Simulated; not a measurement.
# KScS2: a trial structure relaxed, part 3 of 4

Aim: relax KScS2 from this start, ScGa2Ni type (Cmcm, No. 63), and see where it ends.

DFT PBE, scalar-relativistic, plane waves, PAW. Earlier steps stand in the parts before.

### Step 4. Rough relaxation on the coarse mesh

The input, input.yaml:

```yaml
crystal:
  lattice:
    - [1.8521392574, -7.29508964, 0.0]
    - [1.8521392574, 7.29508964, 0.0]
    - [0.0, 0.0, 6.7977189013]
  atoms:
    - { symbol: K, position: [0.0266116201, 0.9733883799, 0.75] }
    - { symbol: K, position: [0.9733883799, 0.0266116201, 0.25] }
    - { symbol: Sc, position: [0.7781143483, 0.2218856517, 0.75] }
    - { symbol: Sc, position: [0.2218856517, 0.7781143483, 0.25] }
    - { symbol: S, position: [0.6508131917, 0.3491868083, 0.4826813057] }
    - { symbol: S, position: [0.3491868083, 0.6508131917, 0.9826813057] }
    - { symbol: S, position: [0.3491868083, 0.6508131917, 0.5173186943] }
    - { symbol: S, position: [0.6508131917, 0.3491868083, 0.0173186943] }
basis:
  ecutwfc: 420
kpoints:
  mp_grid: { grid: [6, 6, 4] }
hamiltonian:
  xc: pbe
scf:
  occupations: { method: gaussian, width: 0.1 }
  lower_state_search: "off"
output:
  forces: true
  stress: true
  eigenvalues: true
relax:
  adjacent_minimum: "off"
  f_tol: 0.04
  max_steps: 70
  cell: { stress_tol: 0.4 }
```

Command:

```bash
$ dft run input.yaml --threads 1 --pin off --max-ram 2560MiB --backend cpu --events-out ev --progress --plain --runs-dir out
```

The program printed:

```text
Warning: RAYON_NUM_THREADS=1 ignored (pool sized by the plan → 1); use --threads N
basis.fft_grid_basis auto: the FFT boxes are laid along the combinations [[1, 1, 0], [0, 1, 0], [0, 0, 1]] of the cell's own vectors, 3.704, 7.527 and 6.798 Å long. The dense box has 25×54×48 points. Along the cell's own vectors, as sized, it would have 54×54×48, 2.16 times as many. Of the 8 symmetry operations that the crystal satisfies within crystal.symmetry.tolerance (time reversal apart; of a slab, those that keep its plane) the dense box along the cell's own vectors carries 8, and the one as laid loses 4 of those. basis.fft_grid_basis: typed keeps the cell's own vectors: state it where this run's energies or levels are differenced outside the engine with another run's, or held beside a run that keeps those vectors.
Engine: dft, aarch64-unknown-linux-gnu
Pseudopotentials: kind: paw
Pseudopotential: K, paw, valence charge 9, recommended cutoff 420 eV (normal), K.paw
Pseudopotential: Sc, paw, valence charge 11, recommended cutoff 420 eV (normal), Sc.paw
Pseudopotential: S, paw, valence charge 6, recommended cutoff 420 eV (normal), S.paw
Functional definition: PBE
  parameter kappa = 0.804
  parameter beta = 0.06672455060314922
  exchange = pbe_x(kappa = kappa, mu = beta*pi^2/3)
  correlation = pbe_c(beta = beta)
Crystal: 8 atoms, lattice volume = 183.695 Å³
Basis set: ecut = 420 eV, 3577 PW (Γ), FFT grids on a1+a2, a2, a3, exchange–correlation on 50×108×96 points (8 copies of the dense FFT grid, shifted against one another)
Bands: 40, of which v1, the nominal top of the filled ones, is band 32 counted from 1 (31 counted from 0)
Symmetry: 8 space group operations
Space group: Cmcm (ITA 63), of the structure as read, at distance tolerance 5.7e-5 Å
k-points: 39 of 144
Non-local potential: K, projectors of the file, l = 0: 3, l = 1: 2, l = 2: 2
Non-local potential: Sc, projectors of the file, l = 0: 3, l = 1: 2, l = 2: 3, l = 3: 1
Non-local potential: S, projectors of the file, l = 0: 2, l = 1: 2, l = 2: 2
PAW form: soft (Blöchl's): semilocal exchange-correlation on the pseudo side does not see the compensation charge
PAW one-centre angular grid: K, 110 points (default); XC on 64 Gauss nodes
PAW one-centre angular grid: Sc, 590 points (default); XC on 64 Gauss nodes
PAW one-centre angular grid: S, 110 points (default); XC on 64 Gauss nodes
Initial density: superposition of atomic densities (neutral atoms: chi_scale 0, normalization atom), corrected by the library's trained network
Initial wavefunctions: pseudopotential atomic-orbital guess
Functional: x = pbe(κ = 0.804, μ = 0.2195149727645171), c = pbe(β = 0.06672455060314922)
SCF iter   1: F=—  HF=-10968.619560 eV  |F-HF|=—  |Δ(HF+E_count)|=         —  Δρ=1.88e-3  dr2=9.37e-3  ethr=1.77e-3  ⟨swp⟩=6.8  Hψ=6706  notcnv=0
preconditioner: auto → Resta (q_TF=auto, 2.289 Å⁻¹)  ε∞=4.4  [insulator: Δε(μ)=1.602 eV  Ē_g=9.796 eV  σ=0.100 eV  W_gap=1.00  n_scr=36 (ndim 8)  ℏωp=18.2 eV  f_vac=0.003  D(μ)=0.00/eV (n_scr^D=0)  ε∞_Penn≈4.4]
SCF iter   2: F=—  HF=-10968.618436 eV  |F-HF|=—  |Δ(HF+E_count)|=   1.12e-3  Δρ=9.61e-4  dr2=2.15e-3  ethr=1.46e-5  ⟨swp⟩=2.7  Hψ=2825  notcnv=0
SCF iter   3: F=—  HF=-10968.619219 eV  |F-HF|=—  |Δ(HF+E_count)|=   7.83e-4  Δρ=2.02e-4  dr2=1.06e-4  ethr=3.36e-6  ⟨swp⟩=2.6  Hψ=2265  notcnv=0
SCF iter   4: F=—  HF=-10968.619296 eV  |F-HF|=—  |Δ(HF+E_count)|=   7.69e-5  Δρ=4.88e-5  dr2=6.33e-6  ethr=1.65e-7  ⟨swp⟩=2.1  Hψ=2264  notcnv=0
SCF iter   5: F=—  HF=-10968.619339 eV  |F-HF|=—  |Δ(HF+E_count)|=   4.25e-5  Δρ=1.55e-5  dr2=5.30e-7  ethr=9.89e-9  ⟨swp⟩=2.0  Hψ=2262  notcnv=0
SCF iter   6: F=-10968.619339 eV  HF=-10968.619339 eV  |F-HF|=2.19e-8  |Δ(HF+E_count)|=   7.58e-7  Δρ=3.02e-6  dr2=2.27e-8  ethr=1.56e-10  ⟨swp⟩=9.0  Hψ=6811  notcnv=0
SCF 1 converged in 6 iterations: F = -10968.619339 eV  dr2 = 2.27e-8
relax step   1: F+E_penalty+E_count = -10968.61933931 eV  Δ(F+E_penalty+E_count) = +0.000e0 eV  max|allowed force component| = 1.873e-2 eV/Å  Δτ_max = 0.0000 Å  P = +0.031 GPa  Ω = 183.695 Å³  (6 SCF iters, dr2 threshold 1.00e-7 eV, accepted)
Initial density: handed on by an earlier stage of this run
Initial wavefunctions: pseudopotential atomic-orbital guess (no wavefunctions were taken with the density)
iter 1 solved again at ethr=2.13e-8 eV; its pass at ethr=3.10e-3 eV (dr2=1.37e-5 eV) is discarded
SCF iter   1: F=—  HF=-10968.619299 eV  |F-HF|=—  |Δ(HF+E_count)|=         —  Δρ=3.19e-6  dr2=2.44e-8  ethr=2.13e-8  ⟨swp⟩=3.7  Hψ=11356  notcnv=0
preconditioner: auto → Resta (q_TF=auto, 2.289 Å⁻¹)  ε∞=4.4  [insulator: Δε(μ)=1.630 eV  Ē_g=9.815 eV  σ=0.100 eV  W_gap=1.00  n_scr=36 (ndim 8)  ℏωp=18.2 eV  f_vac=0.003  D(μ)=0.00/eV (n_scr^D=0)  ε∞_Penn≈4.4]
SCF iter   2: F=—  HF=-10968.619339 eV  |F-HF|=—  |Δ(HF+E_count)|=   4.08e-5  Δρ=1.98e-6  dr2=1.06e-8  ethr=3.81e-11  ⟨swp⟩=2.0  Hψ=2808  notcnv=0
iter 3 did not close the SCF: its close was put off for the readings that it lacked (scf_convergence_deferred on its scf_iter line)
SCF iter   3: F=-10968.619339 eV  HF=-10968.619339 eV  |F-HF|=1.16e-9  |Δ(HF+E_count)|=   1.30e-8  Δρ=7.37e-7  dr2=1.73e-9  ethr=1.66e-11  ⟨swp⟩=2.0  Hψ=2316  notcnv=0
iter 4 did not close the SCF: its close was put off for the readings that it lacked (scf_convergence_deferred on its scf_iter line)
SCF iter   4: F=-10968.619339 eV  HF=-10968.619339 eV  |F-HF|=2.80e-10  |Δ(HF+E_count)|=   1.46e-9  Δρ=4.03e-7  dr2=1.70e-10  ethr=2.70e-12  ⟨swp⟩=2.0  Hψ=2256  notcnv=0
iter 5 did not close the SCF: its close was put off for the readings that it lacked (scf_convergence_deferred on its scf_iter line)
SCF iter   5: F=-10968.619339 eV  HF=-10968.619339 eV  |F-HF|=1.27e-11  |Δ(HF+E_count)|=  3.24e-10  Δρ=9.17e-8  dr2=1.14e-11  ethr=1.00e-12  ⟨swp⟩=2.0  Hψ=1834  notcnv=0
SCF iter   6: F=-10968.619339 eV  HF=-10968.619339 eV  |F-HF|=1.82e-12  |Δ(HF+E_count)|=  1.82e-11  Δρ=9.37e-9  dr2=1.61e-13  ethr=1.00e-12  ⟨swp⟩=1.7  Hψ=3668  notcnv=0
SCF 2 converged in 6 iterations: F = -10968.619339 eV  dr2 = 1.61e-13
relax step   2: F+E_penalty+E_count = -10968.61933932 eV  Δ(F+E_penalty+E_count) = -6.121e-9 eV  max|allowed force component| = 1.873e-2 eV/Å  Δτ_max = 0.0000 Å  P = +0.031 GPa  Ω = 183.695 Å³  stress off target by 1.18e-1 GPa  SCF on the basis re-selected at this cell (its energy is not comparable with the rows above)  (6 SCF iters)
basis re-selected at this cell: Δ(F+E_penalty+E_count) = -6.121e-9 eV, ΔP = -0.000 GPa vs the last step (what re-selecting the basis moved, of the pressure what is left beyond the Pulay correction that the steps carried, after the strain that the cell walked since its last selection, with what the two solves' SCF thresholds leave and, on support functions, any second-order correction that the steps lacked; it is no measure of the basis error at this ecutwfc). This SCF's stress stands 1.18e-1 GPa from its target on what of the cell is left free (relax.cell.stress_tol is 4.00e-1 GPa) and its largest allowed force component is 1.87e-2 eV/Å (relax.f_tol is 4.00e-2 eV/Å): within both
SCF converged after 6 iterations
Free energy (F): -10968.619339 eV
Harris-Foulkes:  -10968.619339 eV  (|F-HF|=1.82e-12)
Internal energy: -10968.619339 eV  (E = F + TS)
E sigma→0 (E₀):  -10968.619339 eV
Fermi energy:    7.113018 eV
--- Per-component energies (eV) ---
  E_band       = -540.304266
  E_kinetic    = 1462.869941
  E_local      = -3500.131909  (includes V_loc(G=0)·N_el)
  E_nonlocal   = 299.265401
  E_hartree    = 1225.071701
  E_xc         = -873.364717
  E_vxc        = -945.624051  (∫ρ·V_xc dr)
  E_paw        = -5874.069852  (= ΣΔE_a)
  E_vpaw       = -306.827063  (= ΣTr[D̂ρ^β])
  E_aug_tail   = 0.000019  (compensation charges beyond the density's cutoff)
  E_ewald      = -3708.259924
  E_smearing   = -0.000000  (= −TS)
  E_closure    = 0.000000  (closes the sum)
  Σ components = -10968.619339   (vs F -10968.619339, Δ=0.00e0)
--- Forces (eV/Å), atoms counted from 1 ---
  atom   1  K      0.00000000     0.00383983     0.00000000
  atom   2  K      0.00000000    -0.00383983     0.00000000
  atom   3  Sc     0.00000000    -0.00592580     0.00000000
  atom   4  Sc     0.00000000     0.00592580     0.00000000
  atom   5  S      0.00000000     0.01872572    -0.00635380
  atom   6  S      0.00000000    -0.01872572    -0.00635380
  atom   7  S      0.00000000    -0.01872572     0.00635380
  atom   8  S      0.00000000     0.01872572     0.00635380
  max |Σ_I F_I| component: 3.47e-18 eV/Å
--- Stress (GPa, compression-positive) ---
       -0.083834       0.000000       0.000000
        0.000000       0.058957       0.000000
        0.000000       0.000000       0.117884
  P = ⅓ Tr σ = 0.0310 GPa (0.310 kbar)
--- Band table (eV; the first three rows and the last of 39) ---
  k-point 0: bands = ["-42.7908", "-42.7872", "-23.4795", "-23.4255", "-21.4436", "-21.4340", "-21.4011", "-21.3903", "-21.3706", "-21.3089", "-7.3586", "-7.1178", "-6.9616", "-6.8334", "-6.7985", "-6.7749", "-5.8521", "-4.8985", "-4.7846", "-4.5089", "2.2397", "2.7278", "3.1729", "3.8600", "4.7439", "4.8984", "5.2249", "5.3183", "5.7179", "5.8166", "5.9161", "6.2831", "8.3300", "8.6824", "8.7343", "8.9241", "9.5822", "9.8694", "9.8879", "9.9883"]
  k-point 1: bands = ["-42.7903", "-42.7877", "-23.4717", "-23.4335", "-21.4425", "-21.4357", "-21.3995", "-21.3919", "-21.3612", "-21.3177", "-7.3004", "-7.0783", "-7.0031", "-6.8766", "-6.8249", "-6.7835", "-5.7166", "-5.0639", "-4.7414", "-4.5569", "2.6268", "2.8735", "3.3918", "3.6545", "4.8052", "5.0098", "5.1465", "5.3927", "5.3954", "5.4276", "5.6129", "5.8049", "8.6316", "8.7665", "8.9377", "9.1717", "9.5989", "9.8359", "9.9328", "10.0214"]
  k-point 2: bands = ["-42.7890", "-42.7890", "-23.4527", "-23.4527", "-21.4394", "-21.4394", "-21.3957", "-21.3957", "-21.3393", "-21.3393", "-7.1504", "-7.1504", "-6.9871", "-6.9871", "-6.8043", "-6.8043", "-5.4022", "-5.4022", "-4.6565", "-4.6565", "3.2155", "3.2155", "3.5035", "3.5035", "4.6565", "4.6565", "4.9669", "4.9669", "5.3550", "5.3550", "5.5829", "5.5829", "8.7654", "8.7654", "9.3457", "9.3457", "9.7212", "9.7212", "9.8937", "9.8937"]
  k-point 38: bands = ["-42.7890", "-42.7890", "-23.4528", "-23.4528", "-21.4391", "-21.4391", "-21.3957", "-21.3957", "-21.3393", "-21.3393", "-7.1632", "-7.1632", "-6.9882", "-6.9882", "-6.8042", "-6.8042", "-5.3354", "-5.3354", "-4.7185", "-4.7185", "3.4907", "3.4907", "3.5448", "3.5448", "4.6329", "4.6329", "4.9094", "4.9094", "4.9692", "4.9692", "5.5739", "5.5739", "8.5930", "8.5930", "9.3181", "9.3181", "9.7372", "9.7372", "9.9996", "9.9996"]
--- Relaxed structure (1 steps of the walk, 1 accepted, 1 SCFs on fresh bases) ---
  F+E_penalty+E_count = -10968.61933932 eV   max|allowed force component| = 1.873e-2 eV/Å   (the final SCF, on the basis selected at the relaxed cell)
  cell:  # Å, volume = 183.6951 Å³
    - [1.8521392574, -7.29508964, 0.0]
    - [1.8521392574, 7.29508964, 0.0]
    - [0.0, 0.0, 6.7977189013]
  atoms:
    - { symbol: K, position: [0.02661162010000001, 0.9733883799000003, 0.7499999999999999] }
    - { symbol: K, position: [0.9733883799000003, 0.02661162010000001, 0.24999999999999997] }
    - { symbol: Sc, position: [0.7781143483000001, 0.22188565170000007, 0.7499999999999999] }
    - { symbol: Sc, position: [0.22188565170000007, 0.7781143483000001, 0.24999999999999997] }
    - { symbol: S, position: [0.6508131917000002, 0.3491868083000001, 0.48268130569999995] }
    - { symbol: S, position: [0.3491868083000001, 0.6508131917000002, 0.9826813056999999] }
    - { symbol: S, position: [0.3491868083000001, 0.6508131917000002, 0.5173186942999999] }
    - { symbol: S, position: [0.6508131917000002, 0.3491868083000001, 0.0173186943] }
```

Run time: 38 s. Hardware: 1 thread of Arm Neoverse V1, shared host; peak memory 0.54 GiB.

The steps of the relaxation:

| step | E - E(step 1) (eV/cell) | largest force component (eV/Å) | pressure (GPa) | volume (Å³) |
| --- | --- | --- | --- | --- |
| 1 | 0.0000 | 0.0187 | 0.03 | 183.70 |
| 2 | 0.0000 | 0.0187 | 0.03 | 183.70 |

Step 1 is the start. Step 2 repeats the geometry before it on a plane-wave basis chosen anew for that cell, so its energy need not be comparable with the rows above.

Lengths and angles in the start's conventional setting:

|  | before | after | change |
| --- | --- | --- | --- |
| a (Å) | 3.704 | 3.704 | 0.0 % |
| b (Å) | 14.590 | 14.590 | 0.0 % |
| c (Å) | 6.798 | 6.798 | 0.0 % |
| volume (Å³/atom) | 22.96 | 22.96 | 0.0 % |
| shortest distance (Å) | 2.598 | 2.598 | 0.0 % |
| space group (0.01 Å) | Cmcm | Cmcm | same |

The run keeps the 8 symmetry operations of the start, so it could not have lowered the symmetry.

(Continued in part 4 of 4.)
